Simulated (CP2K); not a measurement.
**PM3 run of CH5BN2O (SMILES [H]/N=C(/N)BO)**

What is the energy difference between two shapes of CH5BN2O at PM3? The job is set up through an ASE script.

The results are computed with CP2K 2026.2.

## Step 1: The system as given

CH5BN2O has 10 atoms, charge 0, and is taken as a singlet. As SMILES, `[H]/N=C(/N)BO`. The coordinates come from a PBE0-D4/def2-TZVP relaxation. This is a higher conformer, about 17 kJ/mol above the lowest found by a separate search.

Bond lengths: N1–C2 1.280 Å, C2–N3 1.368 Å, C2–B4 1.581 Å, B4–O5 1.347 Å, N1–H6 1.017 Å, N3–H7 1.007 Å, N3–H8 1.003 Å, B4–H9 1.204 Å, O5–H10 0.960 Å. Some angles: N1–C2–N3 119.9°, N1–C2–B4 124.2°, N3–C2–B4 115.9°, C2–B4–O5 116.9°, C2–N1–H6 109.5°, C2–N3–H7 117.4°, C2–N3–H8 119.2°, C2–B4–H9 122.5°, O5–B4–H9 120.6°, B4–O5–H10 114.0°.

## Step 2: Energy and forces at PM3

The input, calc.py:

```python
import numpy as np
from ase import Atoms
from ase.calculators.cp2k import CP2K

atoms = Atoms(['N', 'C', 'N', 'B', 'O', 'H', 'H', 'H', 'H', 'H'],
              positions=[(-1.544700, -0.061200, -0.720000),
                         (-0.479200, -0.358000, -0.074900),
                         (-0.356300, -1.588800, 0.510500),
                         (0.735400, 0.631600, 0.136900),
                         (0.595200, 1.880900, -0.347400),
                         (-1.487400, 0.900700, -1.044400),
                         (-1.043800, -2.285600, 0.272900),
                         (0.553200, -1.913500, 0.781700),
                         (1.751300, 0.299600, 0.691200),
                         (1.359500, 2.442900, -0.203600)])
atoms.set_cell([13.3, 14.7, 11.8])
atoms.center()
template = """
&FORCE_EVAL
  METHOD QS
  &DFT
    CHARGE 0
    MULTIPLICITY 1
    &QS
      METHOD PM3
      EPS_DEFAULT 1.0E-10
      &SE
        &COULOMB
          CUTOFF [angstrom] 50
          RC_RANGE [angstrom] 0
        &END COULOMB
        &EXCHANGE
          CUTOFF [angstrom] 50
          RC_RANGE [angstrom] 0
        &END EXCHANGE
      &END SE
    &END QS
    # isolated system
    &POISSON
      PERIODIC NONE
      POISSON_SOLVER ANALYTIC
    &END POISSON
    &SCF
      SCF_GUESS ATOMIC
      EPS_SCF 1.0E-06
      MAX_SCF 150
      ADDED_MOS 2
      &DIAGONALIZATION
        ALGORITHM STANDARD
      &END DIAGONALIZATION
      &MIXING
        METHOD DIRECT_P_MIXING
        ALPHA 0.4
      &END MIXING
    &END SCF
    # extra output
    &PRINT
      &MOMENTS
        PERIODIC F
        REFERENCE COM
        MAX_MOMENT 1
      &END MOMENTS
      &MO ON
        ENERGIES T
        OCCUPATION_NUMBERS T
        NDIGITS 6
        &EACH
          QS_SCF 0
        &END EACH
        ADD_LAST NUMERIC
      &END MO
      &HIRSHFELD OFF
      &END HIRSHFELD
    &END PRINT
  &END DFT
  # atoms, cell and kinds
  &SUBSYS
  &END SUBSYS
&END FORCE_EVAL
"""
calculator = CP2K(command="cp2k.psmp -s", label="mol", inp=template, basis_set=None, basis_set_file=None, potential_file=None, pseudo_potential=None, xc=None, cutoff=None, max_scf=None, charge=None, uks=False,
            force_eval_method=None, print_level="LOW", poisson_solver=None, stress_tensor=False)
atoms.calc = calculator
e = atoms.get_potential_energy()
f = atoms.get_forces()
print(f"energy = {e:.6f} eV")
print("forces (eV/angstrom):")
for s, v in zip(atoms.get_chemical_symbols(), f):
    print(f"{s:2s} {v[0]:10.5f} {v[1]:10.5f} {v[2]:10.5f}")
```

Launch:

```sh
OMP_NUM_THREADS=1 python calc.py
```

The program printed:

```text
energy = -872.757878 eV
forces (eV/angstrom):
N    -1.11629    1.26182   -1.04693
C     1.82386    1.24542   -0.00897
N    -0.61157   -1.93888    1.06695
B     0.68381    0.40089    0.22573
O     0.18697    0.47402   -0.08074
H    -0.55703   -0.95118    0.13696
H     0.63104    0.19998    0.11150
H    -0.44514    0.17135   -0.43391
H    -0.08714   -0.09915   -0.01594
H    -0.50851   -0.76427    0.04535
```

mol.out (excerpt; [...] marks lines left out):

```text
CP2K| version string:                                       CP2K version 2026.2
[...]
 GLOBAL| Method name                                                        CP2K
[...]
 GLOBAL| Run type                                                   ENERGY_FORCE
[...]
 *** WARNING in qs_kind_types.F:2264 :: Information provided in the input ***
 *** file regarding BASIS for KIND <N> will be ignored!                   ***
 *** WARNING in qs_kind_types.F:2264 :: Information provided in the input ***
 *** file regarding BASIS for KIND <C> will be ignored!                   ***
 *** WARNING in qs_kind_types.F:2264 :: Information provided in the input ***
 *** file regarding BASIS for KIND <B> will be ignored!                   ***
 *** WARNING in qs_kind_types.F:2264 :: Information provided in the input ***
 *** file regarding BASIS for KIND <O> will be ignored!                   ***
 *** WARNING in qs_kind_types.F:2264 :: Information provided in the input ***
 *** file regarding BASIS for KIND <H> will be ignored!                   ***
[...]
                             - Atoms:                                         10
[...]
                             - Spherical basis functions:                     25
[...]
 Number of electrons:                                                         28
[...]
     1 P_Mix/Diag. 0.40E+00    0.0     0.85410190       -24.9301241000 -2.49E+01
[...]
    18 DIIS/Diag.  0.25E-06    0.0     0.00000074       -32.0732632619 -1.05E-11
  *** SCF run converged in    18 steps ***
  Core-core repulsion energy [eV]:                           1963.42608529377594
  Core Hamiltonian energy [eV]:                             -1388.05462529137822
  Two-electron integral energy [eV]:                        -2896.25867630741641
  Electronic energy [eV]:                                   -2836.18396344508619
  Total energy [eV]:                                         -872.75787815131048
  Atomic reference energy [eV]:                               870.25090332715138
  Heat of formation [kcal/mol]:                               -57.81221742633843
[...]
 SE_DIPOLE| Moment [Debye]         -3.60921252      -0.51161595      -0.77990675
 SE_DIPOLE| Derivative [a.u.]       0.00000000       0.00000000       0.00000000
 ENERGY| Total FORCE_EVAL ( QS ) energy [hartree]            -32.073263261877536
[...]
```

Run time: 1.4 s. Hardware: 1 thread of Arm Neoverse N1, shared host; peak memory 0.14 GiB.

## Step 3: The distorted shape at the same level

The input, run.py:

```python
import numpy as np
from ase import Atoms
from ase.calculators.cp2k import CP2K

atoms = Atoms(['N', 'C', 'N', 'B', 'O', 'H', 'H', 'H', 'H', 'H'],
              positions=[(-1.621123, -0.029840, -0.649290),
                         (-0.425485, -0.349529, -0.066650),
                         (-0.317244, -1.584874, 0.508635),
                         (0.686359, 0.645562, 0.109238),
                         (0.580123, 1.971419, -0.315275),
                         (-1.534422, 0.852121, -1.012767),
                         (-0.995813, -2.295964, 0.205893),
                         (0.558603, -1.982891, 0.749188),
                         (1.847011, 0.213098, 0.609889),
                         (1.385315, 2.441376, -0.140022)])
atoms.set_cell([13.5, 14.7, 11.8])
atoms.center()
cp2k_input = """
&FORCE_EVAL
   METHOD QUICKSTEP
   &DFT
      # Quickstep
      &QS
         METHOD PM3
         EPS_DEFAULT 1.0E-10
         &SE
            &COULOMB
               CUTOFF [angstrom] 50
               RC_RANGE [angstrom] 0
            &END COULOMB
            &EXCHANGE
               CUTOFF [angstrom] 50
               RC_RANGE [angstrom] 0
            &END EXCHANGE
         &END SE
      &END QS
      &POISSON
         PERIODIC NONE
         POISSON_SOLVER ANALYTIC
      &END POISSON
      &SCF
         SCF_GUESS ATOMIC
         EPS_SCF 1.0E-06
         MAX_SCF 150
         ADDED_MOS 2
         &DIAGONALIZATION
            ALGORITHM STANDARD
         &END DIAGONALIZATION
         &MIXING
            METHOD DIRECT_P_MIXING
            ALPHA 0.4
         &END MIXING
      &END SCF
      # extra output
      &PRINT
         &MOMENTS
            PERIODIC F
            REFERENCE COM
            MAX_MOMENT 1
         &END MOMENTS
         &MO ON
            ENERGIES T
            OCCUPATION_NUMBERS T
            NDIGITS 6
            &EACH
               QS_SCF 0
            &END EACH
            ADD_LAST NUMERIC
         &END MO
         &HIRSHFELD OFF
         &END HIRSHFELD
      &END PRINT
   &END DFT
   &SUBSYS
   &END SUBSYS
&END FORCE_EVAL
"""
calculator = CP2K(command="cp2k.psmp -s", label="gas", inp=cp2k_input, basis_set=None, basis_set_file=None, potential_file=None, pseudo_potential=None, xc=None, cutoff=None, max_scf=None, charge=None, uks=False,
            force_eval_method=None, print_level="LOW", poisson_solver=None, stress_tensor=False)
atoms.calc = calculator
e = atoms.get_potential_energy()
f = atoms.get_forces()
print(f"energy = {e:.6f} eV")
print("forces (eV/angstrom):")
for s, v in zip(atoms.get_chemical_symbols(), f):
    print(f"{s:2s} {v[0]:10.5f} {v[1]:10.5f} {v[2]:10.5f}")
```

Launch:

```sh
OMP_NUM_THREADS=1 python run.py
```

The program printed:

```text
energy = -872.331770 eV
forces (eV/angstrom):
N     3.59145   -2.31321    1.92708
C    -4.40165    1.23650   -2.25170
N    -1.50708   -2.41974    0.43295
B     3.76823    1.95076    0.55225
O    -0.20220   -1.31509    0.36159
H    -0.45105    1.36712   -0.53182
H     0.80881    0.84647    0.37559
H     0.20766    0.40021   -0.27388
H    -1.66737    0.63775   -0.65292
H    -0.14679   -0.39077    0.06085
```

gas.out (excerpt; [...] marks lines left out):

```text
CP2K| version string:                                       CP2K version 2026.2
[...]
 GLOBAL| Method name                                                        CP2K
[...]
 GLOBAL| Run type                                                   ENERGY_FORCE
[...]
 *** WARNING in qs_kind_types.F:2264 :: Information provided in the input ***
 *** file regarding BASIS for KIND <N> will be ignored!                   ***
 *** WARNING in qs_kind_types.F:2264 :: Information provided in the input ***
 *** file regarding BASIS for KIND <C> will be ignored!                   ***
 *** WARNING in qs_kind_types.F:2264 :: Information provided in the input ***
 *** file regarding BASIS for KIND <B> will be ignored!                   ***
 *** WARNING in qs_kind_types.F:2264 :: Information provided in the input ***
 *** file regarding BASIS for KIND <O> will be ignored!                   ***
 *** WARNING in qs_kind_types.F:2264 :: Information provided in the input ***
 *** file regarding BASIS for KIND <H> will be ignored!                   ***
[...]
                             - Atoms:                                         10
[...]
                             - Spherical basis functions:                     25
[...]
 Number of electrons:                                                         28
[...]
     1 P_Mix/Diag. 0.40E+00    0.0     0.84465206       -25.0210341057 -2.50E+01
[...]
    19 DIIS/Diag.  0.17E-06    0.0     0.00000060       -32.0576040741 -4.90E-12
  *** SCF run converged in    19 steps ***
  Core-core repulsion energy [eV]:                           1942.24077412144834
  Core Hamiltonian energy [eV]:                             -1385.39872908922780
  Two-electron integral energy [eV]:                        -2858.34763002751561
  Electronic energy [eV]:                                   -2814.57254410298538
  Total energy [eV]:                                         -872.33176998153738
  Atomic reference energy [eV]:                               870.25090332715138
  Heat of formation [kcal/mol]:                               -47.98592881718712
[...]
 SE_DIPOLE| Moment [Debye]         -3.59854150       0.07794260      -0.74656873
 SE_DIPOLE| Derivative [a.u.]       0.00000000       0.00000000       0.00000000
 ENERGY| Total FORCE_EVAL ( QS ) energy [hartree]            -32.057604074089312
[...]
```

It took 1.4 s on 1 thread of Arm Neoverse N1, shared host; peak memory 0.14 GiB.

## Step 4: What came out

At PM3:

| quantity | value |
| --- | --- |
| first shape: total energy | -32.07326 Eh |
| first shape: dipole moment | 3.73 D |
| first shape: HOMO energy | -8.66 eV |
| first shape: LUMO energy | 0.11 eV |
| first shape: HOMO–LUMO gap | 8.77 eV |
| first shape: heat of formation | -57.8 kcal/mol |
| distorted shape: total energy | -32.05760 Eh |
| distorted shape: dipole moment | 3.68 D |
| distorted shape: HOMO energy | -8.66 eV |
| distorted shape: LUMO energy | -0.28 eV |
| distorted shape: HOMO–LUMO gap | 8.38 eV |
| distorted shape: heat of formation | -48.0 kcal/mol |
| energy change with the atoms displaced | 0.426 eV |

In words: With the atoms displaced the energy rises by 0.43 eV (41.1 kJ/mol). The first shape isn't relaxed at this level, so the change isn't measured from a minimum.
